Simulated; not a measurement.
# Shell filling in a Woods-Saxon well (radius 1.31 bohr*, depth 58.2 hartree*, edge 0.15 bohr*), N = 14 to 25

Which level does each new electron take in a Woods-Saxon well (radius 1.31 bohr*, depth 58.2 hartree*, edge 0.15 bohr*), and at which counts is the dot hardest to charge further? Each count tries a few candidate levels and keeps the lowest.

The numbers are computed with a radial solver (version 2): non-relativistic spin-polarised Kohn-Sham, exchange-only LDA, spherically averaged shells.

**1. The system**

- well: a Woods-Saxon well (radius 1.31 bohr*, depth 58.2 hartree*, edge 0.15 bohr*)
- functional: exchange-only LDA
- levels: named by radial order: 1s, 1p, 1d, 2s, 1f and so on
- units: effective atomic units, hartree* and bohr*
- configuration carried in: 1s2 1p6 1d(up 5, down 0) (N = 13, energy -547.273050)

**2. N = 14**

Trying: add 1d down. Settings:

```ini
kind = woods-saxon
xc = LDAX
radius = 1.31  # bohr
depth = 58.2  # hartree
edge = 0.15  # bohr
z = 0  # e
electrons = 14
background = 0  # e
configuration = 1s2 1p6 1d(up 5, down 1)
```

The run is started by

```sh
python run_model.py task.json out
```

task.json names the series; the program runs every candidate in turn, and a move starts from the lowest state found so far. In the records, mag is the spin moment and err the last SCF error; their hartree and bohr are effective units.

The program writes no log. Results of the run, from its result record (rounded, main fields):

```text
status: converged
energy_total [hartree]: -578.576011
energy_kinetic [hartree]: 87.40405
energy_external [hartree]: -764.355
energy_hartree [hartree]: 112.5
energy_xc [hartree]: -14.1251
energy_background [hartree]: 0.0
orbitals [level, occupation, hartree, mean radius in bohr]:
  - ["1s up", 1, -37.9143, 0.660001]
  - ["1p up", 3, -34.9488, 0.768737]
  - ["1d up", 5, -31.0797, 0.845362]
  - ["1s down", 1, -37.7018, 0.656263]
  - ["1p down", 3, -34.7012, 0.76757]
  - ["1d down", 1, -30.8198, 0.84536]
r2_mean [bohr^2]: 0.6634079
mag [bohr magneton]: 4
err: 9.5e-11
```

Trying: add 2s up. Changed: configuration = 1s2 1p6 1d(up 5, down 0) 2s(up 1, down 0).

Result:

```text
status: converged
energy_total [hartree]: -576.562871
energy_kinetic [hartree]: 88.35051
energy_external [hartree]: -763.8347
energy_hartree [hartree]: 113.2661
energy_xc [hartree]: -14.34474
energy_background [hartree]: 0.0
orbitals [level, occupation, hartree, mean radius in bohr]:
  - ["1s up", 1, -37.8637, 0.66449]
  - ["1p up", 3, -34.9397, 0.771209]
  - ["1d up", 5, -31.0959, 0.846743]
  - ["2s up", 1, -28.7159, 0.675728]
  - ["1s down", 1, -37.4952, 0.664217]
  - ["1p down", 3, -34.5684, 0.770458]
r2_mean [bohr^2]: 0.6553296
mag [bohr magneton]: 6
err: 1.4e-10
```

Trying: add 2s down. Changed: configuration = 1s2 1p6 1d(up 5, down 0) 2s(up 0, down 1).

Result:

```text
status: converged
energy_total [hartree]: -576.365003
energy_kinetic [hartree]: 88.34867
energy_external [hartree]: -763.8034
energy_hartree [hartree]: 113.2391
energy_xc [hartree]: -14.14929
energy_background [hartree]: 0.0
orbitals [level, occupation, hartree, mean radius in bohr]:
  - ["1s up", 1, -37.7835, 0.669061]
  - ["1p up", 3, -34.9013, 0.772059]
  - ["1d up", 5, -31.0662, 0.846701]
  - ["1s down", 1, -37.6001, 0.659583]
  - ["1p down", 3, -34.6304, 0.769825]
  - ["2s down", 1, -28.5326, 0.678076]
r2_mean [bohr^2]: 0.6556132
mag [bohr magneton]: 4
err: 9.4e-11
```

Trying: move 1d up to 1d down. Changed: configuration = 1s2 1p6 1d(up 4, down 2).

Result:

```text
status: converged
energy_total [hartree]: -578.382574
energy_kinetic [hartree]: 87.38442
energy_external [hartree]: -764.3261
energy_hartree [hartree]: 112.4889
energy_xc [hartree]: -13.92973
energy_background [hartree]: 0.0
orbitals [level, occupation, hartree, mean radius in bohr]:
  - ["1s up", 1, -37.8689, 0.659236]
  - ["1p up", 3, -34.8963, 0.768524]
  - ["1d up", 4, -31.0249, 0.84539]
  - ["1s down", 1, -37.7638, 0.657416]
  - ["1p down", 3, -34.774, 0.767971]
  - ["1d down", 2, -30.8969, 0.845406]
r2_mean [bohr^2]: 0.6635436
mag [bohr magneton]: 2
err: 5.3e-11
```

| candidate | configuration | above the lowest (hartree*) |
| --- | --- | --- |
| add 1d down | 1s2 1p6 1d(up 5, down 1) | lowest |
| add 2s up | 1s2 1p6 1d(up 5, down 0) 2s(up 1, down 0) | 2.01 |
| add 2s down | 1s2 1p6 1d(up 5, down 0) 2s(up 0, down 1) | 2.21 |
| move 1d up to 1d down | 1s2 1p6 1d(up 4, down 2) | 0.193 |

Lowest: 1s2 1p6 1d(up 5, down 1).

**3. Electron number 15**

Trying: add 1d down. Settings:

```ini
kind = woods-saxon
xc = LDAX
radius = 1.31  # bohr
depth = 58.2  # hartree
edge = 0.15  # bohr
z = 0  # e
electrons = 15
background = 0  # e
configuration = 1s2 1p6 1d(up 5, down 2)
```

The program writes no log. Results of the run, from its result record (rounded, main fields):

```text
status: converged
energy_total [hartree]: -608.909706
energy_kinetic [hartree]: 95.27572
energy_external [hartree]: -816.9773
energy_hartree [hartree]: 128.0377
energy_xc [hartree]: -15.24582
energy_background [hartree]: 0.0
orbitals [level, occupation, hartree, mean radius in bohr]:
  - ["1s up", 1, -36.7984, 0.66361]
  - ["1p up", 3, -33.8657, 0.771981]
  - ["1d up", 5, -30.0293, 0.848299]
  - ["1s down", 1, -36.647, 0.661052]
  - ["1p down", 3, -33.6906, 0.771235]
  - ["1d down", 2, -29.8465, 0.848357]
r2_mean [bohr^2]: 0.6746683
mag [bohr magneton]: 3
err: 7.2e-11
```

Trying: add 2s up. Changed: configuration = 1s2 1p6 1d(up 5, down 1) 2s(up 1, down 0).

Result:

```text
status: converged
energy_total [hartree]: -606.800596
energy_kinetic [hartree]: 96.2124
energy_external [hartree]: -816.4369
energy_hartree [hartree]: 128.8065
energy_xc [hartree]: -15.38258
energy_background [hartree]: 0.0
orbitals [level, occupation, hartree, mean radius in bohr]:
  - ["1s up", 1, -36.7493, 0.668086]
  - ["1p up", 3, -33.8572, 0.774439]
  - ["1d up", 5, -30.0458, 0.849671]
  - ["2s up", 1, -27.653, 0.676507]
  - ["1s down", 1, -36.4516, 0.669276]
  - ["1p down", 3, -33.5701, 0.774273]
  - ["1d down", 1, -29.7568, 0.849692]
r2_mean [bohr^2]: 0.6671144
mag [bohr magneton]: 5
err: 1.5e-10
```

Trying: add 2s down. Changed: configuration = 1s2 1p6 1d(up 5, down 1) 2s(up 0, down 1).

Result:

```text
status: converged
energy_total [hartree]: -606.653354
energy_kinetic [hartree]: 96.21093
energy_external [hartree]: -816.4135
energy_hartree [hartree]: 128.7866
energy_xc [hartree]: -15.23736
energy_background [hartree]: 0.0
orbitals [level, occupation, hartree, mean radius in bohr]:
  - ["1s up", 1, -36.6685, 0.672734]
  - ["1p up", 3, -33.8184, 0.775321]
  - ["1d up", 5, -30.0159, 0.849647]
  - ["1s down", 1, -36.5495, 0.664499]
  - ["1p down", 3, -33.6246, 0.773485]
  - ["1d down", 1, -29.8033, 0.849885]
  - ["2s down", 1, -27.5158, 0.678187]
r2_mean [bohr^2]: 0.6673034
mag [bohr magneton]: 3
err: 1.2e-10
```

Trying: move 1d up to 1d down. Changed: configuration = 1s2 1p6 1d(up 4, down 3).

Result:

```text
status: converged
energy_total [hartree]: -608.788302
energy_kinetic [hartree]: 95.26343
energy_external [hartree]: -816.9591
energy_hartree [hartree]: 128.0306
energy_xc [hartree]: -15.12324
energy_background [hartree]: 0.0
orbitals [level, occupation, hartree, mean radius in bohr]:
  - ["1s up", 1, -36.7526, 0.662858]
  - ["1p up", 3, -33.8129, 0.771777]
  - ["1d up", 4, -29.9745, 0.848333]
  - ["1s down", 1, -36.7025, 0.662018]
  - ["1p down", 3, -33.755, 0.771535]
  - ["1d down", 3, -29.914, 0.848356]
r2_mean [bohr^2]: 0.6747454
mag [bohr magneton]: 1
err: 4.3e-11
```

| candidate | configuration | above the lowest (hartree*) |
| --- | --- | --- |
| add 1d down | 1s2 1p6 1d(up 5, down 2) | lowest |
| add 2s up | 1s2 1p6 1d(up 5, down 1) 2s(up 1, down 0) | 2.11 |
| add 2s down | 1s2 1p6 1d(up 5, down 1) 2s(up 0, down 1) | 2.26 |
| move 1d up to 1d down | 1s2 1p6 1d(up 4, down 3) | 0.121 |

Lowest: 1s2 1p6 1d(up 5, down 2).

From the same record, its empty bound levels (hartree) and its density (bohr, e/bohr³):

```text
empty: [["2s up", -27.717], ["1f up", -25.465], ["2p up", -22.398], ["2s down", -27.605], ["1f down", -25.282], ["2p down", -22.274]]
r: [0.03286, 0.1154, 0.198, 0.2805, 0.3631, 0.4457, 0.5282, 0.6108, 0.6933, 0.7759, 0.8584, 0.941, 1.024, 1.106, 1.189, 1.271, 1.354, 1.436, 1.519, 1.601]
n: [1.184, 1.304, 1.564, 1.966, 2.488, 3.069, 3.6, 3.944, 3.97, 3.615, 2.928, 2.072, 1.254, 0.645, 0.275, 0.09936, 0.03016, 0.008165, 0.001969, 0.0004562]
```

**4. N = 16**

Trying: add 1d down. Settings:

```ini
kind = woods-saxon
xc = LDAX
radius = 1.31  # bohr
depth = 58.2  # hartree
edge = 0.15  # bohr
z = 0  # e
electrons = 16
background = 0  # e
configuration = 1s2 1p6 1d(up 5, down 3)
```

The program writes no log. Results of the run, from its result record (rounded, main fields):

```text
status: converged
energy_total [hartree]: -638.267382
energy_kinetic [hartree]: 103.0716
energy_external [hartree]: -869.4523
energy_hartree [hartree]: 144.5461
energy_xc [hartree]: -16.43287
energy_background [hartree]: 0.0
orbitals [level, occupation, hartree, mean radius in bohr]:
  - ["1s up", 1, -35.6886, 0.667199]
  - ["1p up", 3, -32.7879, 0.775195]
  - ["1d up", 5, -28.9837, 0.851208]
  - ["1s down", 1, -35.5921, 0.665623]
  - ["1p down", 3, -32.677, 0.774761]
  - ["1d down", 3, -28.8683, 0.851272]
r2_mean [bohr^2]: 0.685074
mag [bohr magneton]: 2
err: 6.9e-11
```

Trying: add 2s up. Changed: configuration = 1s2 1p6 1d(up 5, down 2) 2s(up 1, down 0).

Result:

```text
status: converged
energy_total [hartree]: -636.073483
energy_kinetic [hartree]: 103.9992
energy_external [hartree]: -868.8932
energy_hartree [hartree]: 145.3184
energy_xc [hartree]: -16.49795
energy_background [hartree]: 0.0
orbitals [level, occupation, hartree, mean radius in bohr]:
  - ["1s up", 1, -35.6407, 0.671666]
  - ["1p up", 3, -32.7801, 0.77764]
  - ["1d up", 5, -29.0003, 0.852571]
  - ["2s up", 1, -26.5946, 0.677273]
  - ["1s down", 1, -35.4052, 0.674019]
  - ["1p down", 3, -32.5654, 0.777884]
  - ["1d down", 2, -28.7879, 0.85265]
r2_mean [bohr^2]: 0.6779686
mag [bohr magneton]: 4
err: 1.6e-10
```

Trying: add 2s down. Changed: configuration = 1s2 1p6 1d(up 5, down 2) 2s(up 0, down 1).

Result:

```text
status: converged
energy_total [hartree]: -635.969546
energy_kinetic [hartree]: 103.9982
energy_external [hartree]: -868.8766
energy_hartree [hartree]: 145.3044
energy_xc [hartree]: -16.39555
energy_background [hartree]: 0.0
orbitals [level, occupation, hartree, mean radius in bohr]:
  - ["1s up", 1, -35.5597, 0.676381]
  - ["1p up", 3, -32.741, 0.778551]
  - ["1d up", 5, -28.9703, 0.852562]
  - ["1s down", 1, -35.4979, 0.669174]
  - ["1p down", 3, -32.6147, 0.77701]
  - ["1d down", 2, -28.8284, 0.852753]
  - ["2s down", 1, -26.4973, 0.678416]
r2_mean [bohr^2]: 0.6780898
mag [bohr magneton]: 2
err: 1.5e-10
```

Trying: move 1d up to 1d down. Changed: configuration = 1s2 1p6 1d(up 4, down 4).

Result:

```text
status: converged
energy_total [hartree]: -638.209802
energy_kinetic [hartree]: 103.0658
energy_external [hartree]: -869.4436
energy_hartree [hartree]: 144.5427
energy_xc [hartree]: -16.37474
energy_background [hartree]: 0.0
orbitals [level, occupation, hartree, mean radius in bohr]:
  - ["1s up", 1, -35.6425, 0.666456]
  - ["1p up", 3, -32.7351, 0.774998]
  - ["1d up", 4, -28.9287, 0.851246]
  - ["1s down", 1, -35.6425, 0.666456]
  - ["1p down", 3, -32.7351, 0.774998]
  - ["1d down", 4, -28.9287, 0.851246]
r2_mean [bohr^2]: 0.6851075
mag [bohr magneton]: 0
err: 9.4e-11
```

| candidate | configuration | above the lowest (hartree*) |
| --- | --- | --- |
| add 1d down | 1s2 1p6 1d(up 5, down 3) | lowest |
| add 2s up | 1s2 1p6 1d(up 5, down 2) 2s(up 1, down 0) | 2.19 |
| add 2s down | 1s2 1p6 1d(up 5, down 2) 2s(up 0, down 1) | 2.30 |
| move 1d up to 1d down | 1s2 1p6 1d(up 4, down 4) | 0.0576 |

Lowest: 1s2 1p6 1d(up 5, down 3).

**5. N = 17**

Trying: add 1d down. Settings:

```ini
kind = woods-saxon
xc = LDAX
radius = 1.31  # bohr
depth = 58.2  # hartree
edge = 0.15  # bohr
z = 0  # e
electrons = 17
background = 0  # e
configuration = 1s2 1p6 1d(up 5, down 4)
```

The program writes no log. Results of the run, from its result record (rounded, main fields):

```text
status: converged
energy_total [hartree]: -666.645492
energy_kinetic [hartree]: 110.7934
energy_external [hartree]: -921.7783
energy_hartree [hartree]: 162.0173
energy_xc [hartree]: -17.67788
energy_background [hartree]: 0.0
orbitals [level, occupation, hartree, mean radius in bohr]:
  - ["1s up", 1, -34.5848, 0.670765]
  - ["1p up", 3, -31.7155, 0.778378]
  - ["1d up", 5, -27.9426, 0.854087]
  - ["1s down", 1, -34.5385, 0.67003]
  - ["1p down", 3, -31.6625, 0.778186]
  - ["1d down", 4, -27.8877, 0.854128]
r2_mean [bohr^2]: 0.6947765
mag [bohr magneton]: 1
err: 8e-11
```

Trying: add 2s up. Changed: configuration = 1s2 1p6 1d(up 5, down 3) 2s(up 1, down 0).

Result:

```text
status: converged
energy_total [hartree]: -664.37486
energy_kinetic [hartree]: 111.7125
energy_external [hartree]: -921.2014
energy_hartree [hartree]: 162.7934
energy_xc [hartree]: -17.67929
energy_background [hartree]: 0.0
orbitals [level, occupation, hartree, mean radius in bohr]:
  - ["1s up", 1, -34.5381, 0.675224]
  - ["1p up", 3, -31.7082, 0.780813]
  - ["1d up", 5, -27.9594, 0.855443]
  - ["2s up", 1, -25.5407, 0.678027]
  - ["1s down", 1, -34.3585, 0.678547]
  - ["1p down", 3, -31.5577, 0.781363]
  - ["1d down", 3, -27.8143, 0.855529]
r2_mean [bohr^2]: 0.6880615
mag [bohr magneton]: 3
err: 1.2e-10
```

Trying: add 2s down. Changed: configuration = 1s2 1p6 1d(up 5, down 3) 2s(up 0, down 1).

Result:

```text
status: converged
energy_total [hartree]: -664.309124
energy_kinetic [hartree]: 111.7119
energy_external [hartree]: -921.1909
energy_hartree [hartree]: 162.7845
energy_xc [hartree]: -17.61457
energy_background [hartree]: 0.0
orbitals [level, occupation, hartree, mean radius in bohr]:
  - ["1s up", 1, -34.4568, 0.68]
  - ["1p up", 3, -31.6689, 0.781748]
  - ["1d up", 5, -27.9294, 0.855447]
  - ["1s down", 1, -34.4468, 0.673671]
  - ["1p down", 3, -31.603, 0.780437]
  - ["1d down", 3, -27.8504, 0.855573]
  - ["2s down", 1, -25.4789, 0.678726]
r2_mean [bohr^2]: 0.6881318
mag [bohr magneton]: 1
err: 1.7e-10
```

| candidate | configuration | above the lowest (hartree*) |
| --- | --- | --- |
| add 1d down | 1s2 1p6 1d(up 5, down 4) | lowest |
| add 2s up | 1s2 1p6 1d(up 5, down 3) 2s(up 1, down 0) | 2.27 |
| add 2s down | 1s2 1p6 1d(up 5, down 3) 2s(up 0, down 1) | 2.34 |

Kept: 1s2 1p6 1d(up 5, down 4).

**6. N = 18**

Trying: add 1d down. Settings:

```ini
kind = woods-saxon
xc = LDAX
radius = 1.31  # bohr
depth = 58.2  # hartree
edge = 0.15  # bohr
z = 0  # e
electrons = 18
background = 0  # e
configuration = 1s2 1p6 1d10
```

The program writes no log. Results of the run, from its result record (rounded, main fields):

```text
status: converged
energy_total [hartree]: -694.042373
energy_kinetic [hartree]: 118.4425
energy_external [hartree]: -973.9542
energy_hartree [hartree]: 180.4438
energy_xc [hartree]: -18.97449
energy_background [hartree]: 0.0
orbitals [level, occupation, hartree, mean radius in bohr]:
  - ["1s up", 1, -33.4869, 0.674307]
  - ["1p up", 3, -30.6482, 0.78153]
  - ["1d up", 5, -26.906, 0.856937]
  - ["1s down", 1, -33.4869, 0.674307]
  - ["1p down", 3, -30.6482, 0.78153]
  - ["1d down", 5, -26.906, 0.856937]
r2_mean [bohr^2]: 0.7038919
mag [bohr magneton]: 0
err: 1.3e-10
alpha [bohr^3]: 0.4712262
```

Trying: add 2s up. Changed: configuration = 1s2 1p6 1d(up 5, down 4) 2s(up 1, down 0).

Result:

```text
status: converged
energy_total [hartree]: -691.701186
energy_kinetic [hartree]: 119.3537
energy_external [hartree]: -973.3603
energy_hartree [hartree]: 181.2237
energy_xc [hartree]: -18.91833
energy_background [hartree]: 0.0
orbitals [level, occupation, hartree, mean radius in bohr]:
  - ["1s up", 1, -33.4413, 0.678759]
  - ["1p up", 3, -30.6414, 0.783954]
  - ["1d up", 5, -26.923, 0.858286]
  - ["2s up", 1, -24.4912, 0.67877]
  - ["1s down", 1, -33.3127, 0.682912]
  - ["1p down", 3, -30.5489, 0.784742]
  - ["1d down", 4, -26.8381, 0.858351]
r2_mean [bohr^2]: 0.6975207
mag [bohr magneton]: 2
err: 1.6e-10
```

Trying: add 2s down. Changed: configuration = 1s2 1p6 1d(up 5, down 4) 2s(up 0, down 1).

Result:

```text
status: converged
energy_total [hartree]: -691.669823
energy_kinetic [hartree]: 119.3534
energy_external [hartree]: -973.3552
energy_hartree [hartree]: 181.2195
energy_xc [hartree]: -18.88747
energy_background [hartree]: 0.0
orbitals [level, occupation, hartree, mean radius in bohr]:
  - ["1s up", 1, -33.3599, 0.683589]
  - ["1p up", 3, -30.6019, 0.784912]
  - ["1d up", 5, -26.8929, 0.858302]
  - ["1s down", 1, -33.3974, 0.678027]
  - ["1p down", 3, -30.591, 0.783784]
  - ["1d down", 4, -26.8709, 0.858354]
  - ["2s down", 1, -24.4617, 0.679093]
r2_mean [bohr^2]: 0.6975518
mag [bohr magneton]: 0
err: 2e-10
```

| candidate | configuration | above the lowest (hartree*) |
| --- | --- | --- |
| add 1d down | 1s2 1p6 1d10 | lowest |
| add 2s up | 1s2 1p6 1d(up 5, down 4) 2s(up 1, down 0) | 2.34 |
| add 2s down | 1s2 1p6 1d(up 5, down 4) 2s(up 0, down 1) | 2.37 |

The series goes on from 1s2 1p6 1d10.

From the same record, its empty bound levels (hartree) and its density (bohr, e/bohr³):

```text
empty: [["2s up", -24.554], ["1f up", -22.433], ["2p up", -19.309], ["2s down", -24.554], ["1f down", -22.433], ["2p down", -19.309]]
r: [0.03356, 0.1179, 0.2022, 0.2865, 0.3709, 0.4552, 0.5395, 0.6239, 0.7082, 0.7925, 0.8768, 0.9612, 1.046, 1.13, 1.214, 1.298, 1.383, 1.467, 1.551, 1.636]
n: [1.092, 1.21, 1.478, 1.916, 2.522, 3.238, 3.936, 4.437, 4.559, 4.2, 3.408, 2.387, 1.412, 0.7006, 0.2882, 0.09895, 0.02859, 0.007399, 0.001762, 0.0003906]
```

**7. Electron number 19**

Trying: add 2s up. Settings:

```ini
kind = woods-saxon
xc = LDAX
radius = 1.31  # bohr
depth = 58.2  # hartree
edge = 0.15  # bohr
z = 0  # e
electrons = 19
background = 0  # e
configuration = 1s2 1p6 1d10 2s(up 1, down 0)
```

The program writes no log. Results of the run, from its result record (rounded, main fields):

```text
status: converged
energy_total [hartree]: -718.050767
energy_kinetic [hartree]: 126.9243
energy_external [hartree]: -1025.368
energy_hartree [hartree]: 200.6021
energy_xc [hartree]: -20.20881
energy_background [hartree]: 0.0
orbitals [level, occupation, hartree, mean radius in bohr]:
  - ["1s up", 1, -32.3502, 0.682267]
  - ["1p up", 3, -29.5797, 0.787065]
  - ["1d up", 5, -25.891, 0.8611]
  - ["2s up", 1, -23.4462, 0.679505]
  - ["1s down", 1, -32.2689, 0.687149]
  - ["1p down", 3, -29.5402, 0.788043]
  - ["1d down", 5, -25.861, 0.861128]
r2_mean [bohr^2]: 0.7064455
mag [bohr magneton]: 1
err: 2.2e-10
```

Trying: add 1f up. Changed: configuration = 1s2 1p6 1d10 1f(up 1, down 0).

Result:

```text
status: converged
energy_total [hartree]: -716.012386
energy_kinetic [hartree]: 129.7213
energy_external [hartree]: -1024.658
energy_hartree [hartree]: 199.1784
energy_xc [hartree]: -20.25386
energy_background [hartree]: 0.0
orbitals [level, occupation, hartree, mean radius in bohr]:
  - ["1s up", 1, -32.4781, 0.677652]
  - ["1p up", 3, -29.6681, 0.784344]
  - ["1d up", 5, -25.953, 0.859407]
  - ["1f up", 1, -21.5063, 0.919667]
  - ["1s down", 1, -32.4437, 0.676538]
  - ["1p down", 3, -29.624, 0.783754]
  - ["1d down", 5, -25.9032, 0.859106]
r2_mean [bohr^2]: 0.7170247
mag [bohr magneton]: 1
err: 1.8e-10
```

| candidate | configuration | above the lowest (hartree*) |
| --- | --- | --- |
| add 2s up | 1s2 1p6 1d10 2s(up 1, down 0) | lowest |
| add 1f up | 1s2 1p6 1d10 1f(up 1, down 0) | 2.04 |

Kept: 1s2 1p6 1d10 2s(up 1, down 0).

**8. N = 20**

Trying: add 2s down. Settings:

```ini
kind = woods-saxon
xc = LDAX
radius = 1.31  # bohr
depth = 58.2  # hartree
edge = 0.15  # bohr
z = 0  # e
electrons = 20
background = 0  # e
configuration = 1s2 1p6 1d10 2s2
```

The program writes no log. Results of the run, from its result record (rounded, main fields):

```text
status: converged
energy_total [hartree]: -740.763567
energy_kinetic [hartree]: 135.259
energy_external [hartree]: -1076.557
energy_hartree [hartree]: 221.9513
energy_xc [hartree]: -21.41684
energy_background [hartree]: 0.0
orbitals [level, occupation, hartree, mean radius in bohr]:
  - ["1s up", 1, -31.1424, 0.694901]
  - ["1p up", 3, -28.4771, 0.793518]
  - ["1d up", 5, -24.8497, 0.865281]
  - ["2s up", 1, -22.1536, 0.68087]
  - ["1s down", 1, -31.1424, 0.694901]
  - ["1p down", 3, -28.4771, 0.793518]
  - ["1d down", 5, -24.8497, 0.865281]
  - ["2s down", 1, -22.1536, 0.68087]
r2_mean [bohr^2]: 0.7089527
mag [bohr magneton]: 0
err: 4.6e-10
alpha [bohr^3]: 0.5110849
```

Trying: add 1f up. Changed: configuration = 1s2 1p6 1d10 2s(up 1, down 0) 1f(up 1, down 0).

Result:

```text
status: converged
energy_total [hartree]: -739.049481
energy_kinetic [hartree]: 138.116
energy_external [hartree]: -1075.914
energy_hartree [hartree]: 220.2616
energy_xc [hartree]: -21.51267
energy_background [hartree]: 0.0
orbitals [level, occupation, hartree, mean radius in bohr]:
  - ["1s up", 1, -31.3453, 0.685553]
  - ["1p up", 3, -28.6021, 0.789809]
  - ["1d up", 5, -24.9393, 0.863505]
  - ["2s up", 1, -22.4755, 0.680015]
  - ["1f up", 1, -20.5352, 0.922949]
  - ["1s down", 1, -31.2305, 0.689433]
  - ["1p down", 3, -28.5201, 0.790272]
  - ["1d down", 5, -24.8619, 0.863289]
r2_mean [bohr^2]: 0.7191289
mag [bohr magneton]: 2
err: 2.2e-10
```

Trying: add 1f down. Changed: configuration = 1s2 1p6 1d10 2s(up 1, down 0) 1f(up 0, down 1).

Result:

```text
status: converged
energy_total [hartree]: -739.021197
energy_kinetic [hartree]: 138.1179
energy_external [hartree]: -1075.91
energy_hartree [hartree]: 220.2559
energy_xc [hartree]: -21.4851
energy_background [hartree]: 0.0
orbitals [level, occupation, hartree, mean radius in bohr]:
  - ["1s up", 1, -31.3121, 0.684498]
  - ["1p up", 3, -28.56, 0.789273]
  - ["1d up", 5, -24.892, 0.863251]
  - ["2s up", 1, -22.4485, 0.680449]
  - ["1s down", 1, -31.2661, 0.690484]
  - ["1p down", 3, -28.5646, 0.790828]
  - ["1d down", 5, -24.9117, 0.863572]
  - ["1f down", 1, -20.5082, 0.922794]
r2_mean [bohr^2]: 0.7191636
mag [bohr magneton]: 0
err: 2.2e-10
```

| candidate | configuration | above the lowest (hartree*) |
| --- | --- | --- |
| add 2s down | 1s2 1p6 1d10 2s2 | lowest |
| add 1f up | 1s2 1p6 1d10 2s(up 1, down 0) 1f(up 1, down 0) | 1.71 |
| add 1f down | 1s2 1p6 1d10 2s(up 1, down 0) 1f(up 0, down 1) | 1.74 |

The series goes on from 1s2 1p6 1d10 2s2.

(Continued in part 2 of 2.)
